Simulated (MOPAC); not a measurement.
# A workflow on C2H6FSTa (SMILES [CH3][Ta]([CH3])([F])=[S]), part 2 of 2

MOPAC 23.2.5. Earlier steps stand in the parts before.

## Step 6: The doublet anion: a geometry optimisation at PM6-DH+ (run 5)

Contents of run.mop:

```
PM6-DH+ CHARGE=-1 DOUBLET UHF GNORM=0.01 CYCLES=200 EF AUX(PRECISION=6) THREADS=1
C2H6FSTa charge -1

C -1.636505 1 0.441568 1 0.245707 1
Ta 0.135972 1 0.253238 1 -0.791053 1
C 1.518669 1 -0.696988 1 0.407639 1
F 0.029181 1 -0.298351 1 -2.587061 1
S 0.890936 1 2.355546 1 -0.738348 1
H -1.478587 1 0.098979 1 1.270324 1
H -1.894088 1 1.509875 1 0.169951 1
H -2.311292 1 -0.203456 1 -0.343417 1
H 1.690942 1 -1.633462 1 -0.151324 1
H 1.075929 1 -0.845487 1 1.394808 1
H 2.398025 1 -0.034249 1 0.410799 1
```

On the command line:

```sh
$ mopac run.mop
```

run.out, shortened:

```text
MOPAC v23.2.5
PM6-DH+ CALCULATION RESULTS
[...]
 *  GNORM      - EXIT WHEN GRADIENT NORM DROPS BELOW 0.010
[...]
           Empirical Formula: C2 H6 Ta F S  =    11 atoms
      MOLECULAR POINT GROUP   :   Cs
[...]
          *                 WARNING                   *
          *                                           *
[...]
 CYCLE:     1 TIME:   0.020 TIME LEFT:  2.00D  GRAD.:   121.868 HEAT: -69.17172
[...]
 CYCLE:   102 TIME:   0.004 TIME LEFT:  2.00D  GRAD.:     0.012 HEAT: -80.75988
[...]
     SCF FIELD WAS ACHIEVED
[...]
          FINAL HEAT OF FORMATION =        -80.75988 KCAL/MOL =    -337.89934 KJ/MOL
          COSMO AREA              =        148.57 SQUARE ANGSTROMS
          COSMO VOLUME            =        145.95 CUBIC ANGSTROMS
          GRADIENT NORM           =          0.01235          =       0.00372 PER ATOM
          IONIZATION POTENTIAL    =          1.233982 EV
          ALPHA SOMO LUMO (EV)    =         -1.234  7.045
          BETA  SOMO LUMO (EV)    =         -2.835  4.693
          NO. OF ALPHA ELECTRONS  =         17
          NO. OF BETA  ELECTRONS  =         16
          MOLECULAR WEIGHT        =        262.0757         POINT GROUP:  Cs
[...]
              NET ATOMIC CHARGES AND DIPOLE CONTRIBUTIONS
  ATOM NO.   TYPE          CHARGE      No. of ELECS.   s-Pop       p-Pop       d-Pop
    1          C          -0.718947        4.7189     1.07270     3.64624
    2         Ta           0.865843        4.1342     1.57180     0.00369     2.55867
    3          C          -0.718922        4.7189     1.07271     3.64621
    4          F          -0.503922        7.5039     1.94520     5.55872
    5          S          -0.902151        6.9022     1.95607     4.92572     0.02036
    6          H           0.138442        0.8616     0.86156
    7          H           0.194241        0.8058     0.80576
    8          H           0.156366        0.8436     0.84363
    9          H           0.156347        0.8437     0.84365
   10          H           0.138475        0.8615     0.86152
   11          H           0.194228        0.8058     0.80577
 DIPOLE           X         Y         Z       TOTAL
 POINT-CHG.    -2.226    -5.875     2.168     6.646
 HYBRID         0.007     0.002    -0.128     0.128
 SUM           -2.219    -5.872     2.040     6.601
[...]
                    (S**2)  =    0.768704
[...]
 * JOB ENDED NORMALLY *
[...]
```

Wall time 0.81 s (1 thread of Arm Neoverse N1, shared host).

The path in brief:

```
step  energy from the first frame kept (eV)  largest force (eV/Å)
   0                                 0.0000                3.0466
   5                                -0.4509                0.2964
  10                                -0.4790                0.0845
  15                                -0.4826                0.0740
  20                                -0.4910                0.0675
  25                                -0.4956                0.1026
  30                                -0.4990                0.0232
  35                                -0.5015                0.0467
  40                                -0.5020                0.0191
  45                                -0.5023                0.0065
  50                                -0.5024                0.0050
  55                                -0.5024                0.0049
  60                                -0.5025                0.0037
  65                                -0.5025                0.0023
  70                                -0.5025                0.0008
  75                                -0.5025                0.0007
  80                                -0.5025                0.0006
  85                                -0.5025                0.0009
  90                                -0.5025                0.0004
  95                                -0.5025                0.0004
 100                                -0.5025                0.0004
 101                                -0.5025                0.0004
```

After the run. Bond lengths: C1–Ta2 2.175 Å, Ta2–C3 2.175 Å, Ta2–F4 1.904 Å, Ta2–S5 2.360 Å, C1–H6 1.071 Å, C1–H7 1.101 Å, C1–H8 1.084 Å, C3–H9 1.084 Å, C3–H10 1.071 Å, C3–H11 1.101 Å. Some angles: C1–Ta2–C3 116.2°, C1–Ta2–F4 112.7°, C1–Ta2–S5 102.0°, C3–Ta2–F4 112.7°, C3–Ta2–S5 102.0°, F4–Ta2–S5 109.8°, Ta2–C1–H6 110.9°, Ta2–C1–H7 92.2°, Ta2–C1–H8 100.2°, Ta2–C3–H9 100.2°.

## Step 7: Outcome

What follows sums up all 2 parts.

```
                                                              quantity                 value
                                         run 1, PM6-DH+: dipole moment                4.98 D
                                           run 1, PM6-DH+: HOMO energy              -8.02 eV
                                           run 1, PM6-DH+: LUMO energy               0.75 eV
                                         run 1, PM6-DH+: HOMO–LUMO gap               8.77 eV
                                     run 1, PM6-DH+: heat of formation        -75.0 kcal/mol
                            run 2, PM6-DH+: lowest harmonic wavenumber  24i cm⁻¹ (imaginary)
                           run 2, PM6-DH+: highest harmonic wavenumber             2739 cm⁻¹
                                    doublet anion, run 4: total energy          -40.55461 Eh
                      doublet anion, run 4: HOMO energy (over α and β)              -0.21 eV
                      doublet anion, run 4: LUMO energy (over α and β)               5.89 eV
                               doublet anion, run 4: dispersion energy          -3.65 kJ/mol
                               doublet anion, run 4: heat of formation        -69.2 kcal/mol
                                            doublet anion, run 4: ⟨S²⟩                 0.769
                      doublet anion, run 5: HOMO energy (over α and β)              -1.23 eV
                      doublet anion, run 5: LUMO energy (over α and β)               4.69 eV
                               doublet anion, run 5: heat of formation        -80.8 kcal/mol
                                            doublet anion, run 5: ⟨S²⟩                 0.769
                     vertical electron affinity (to the doublet anion)             -0.251 eV
adiabatic electron affinity (to the doublet anion, no zero-point term)              0.251 eV
```

What this shows: The adiabatic electron affinity (to the doublet anion, no zero-point term) is 0.25 eV (24.2 kJ/mol). The optimisation (run 1, PM6-DH+) took 115 steps and changed the energy by -1.910 eV. 1 mode is imaginary (lowest 24i cm⁻¹); so small a value may be numerical noise or a very soft motion. The optimisation (doublet anion, run 5) took 101 steps and changed the energy by -0.503 eV.
